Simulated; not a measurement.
# CH7AlClNSi, SMILES [NH2][Al]([Cl])[CH2][SiH3]: a rigid torsion scan

Computed with the Python package of the program (0.2.0).

The script, `run_torsion.py`:
```python
"""Rigid torsion scan of CH7AlClNSi."""

import dft as az
from ase import Atoms

BASIS_SET = "def2-SVP"
XC = "pbe0"
FMAX = 0.02
METHOD = "mp2"

atoms = Atoms(["N", "Al", "Cl", "C", "Si", "H", "H", "H", "H", "H", "H", "H"], positions=[
    (0.3752, 2.285, 0.5767),
    (0.5098, 0.5513, 1.2422),
    (1.8883, 0.143, 2.8815),
    (-0.4736, -0.9182, 0.4422),
    (-0.1374, -1.087, -1.3869),
    (-0.6847, 2.5935, 0.6453),
    (0.5755, 2.2897, -0.4508),
    (-1.5908, -0.6967, 0.5579),
    (-0.2957, -1.8624, 1.0034),
    (1.2971, -1.3608, -1.5063),
    (-0.9323, -2.1778, -1.9331),
    (-0.4545, 0.1854, -2.0382),
])

# relax first, so that the scan starts from a minimum
first = (
    az.Crystal.molecule_from_ase(atoms).calculation()
    .basis(gaussian=BASIS_SET)
    .functional(XC)
    .relax(force_tolerance=FMAX, max_steps=80)
)
atoms.positions = first.run().report["positions_ang"]

start = atoms.get_dihedral(2, 1, 0, 5)
energies = {}
for turn in range(0, 360, 30):
    turned = atoms.copy()
    turned.set_dihedral(2, 1, 0, 5, start + turn, indices=[0, 5, 6])
    setup = az.Crystal.molecule_from_ase(turned).calculation().basis(gaussian=BASIS_SET).correlation(METHOD)
    energies[round((start + turn) % 360)] = setup.run().report["free_energy_ev"]
floor = min(energies.values())
print("dihedral Cl2-Al1-N0-H5 (deg)   E - E(min) (kJ/mol)")
for angle, e in sorted(energies.items()):
    print(f"{angle:8d} {96.485332 * (e - floor):14.3f}  " + "#" * int(30 * (e - floor) / max(max(energies.values()) - floor, 1e-9)))
```

`python run_torsion.py` gives:
```text
dihedral Cl2-Al1-N0-H5 (deg)   E - E(min) (kJ/mol)
      29          9.658  #######
      59         29.775  ######################
      89         40.296  ##############################
     119         29.718  ######################
     149          9.655  #######
     179          0.000
     209          9.636  #######
     239         29.734  ######################
     269         40.241  #############################
     299         29.674  ######################
     329          9.638  #######
     359          0.003
```

The scan is rigid and the energies are electronic, in a modest basis. With rigid groups the curve can differ much from the relaxed path, the start wasn't checked as a minimum of this torsion, and equivalent turns needn't return to the same energy. The start is relaxed with a density functional and scanned with the wavefunction method, so it isn't exactly that method's minimum. It ran for 2.6 min on 1 thread of Arm Neoverse V2, on a shared host, peak memory 0.35 GiB.
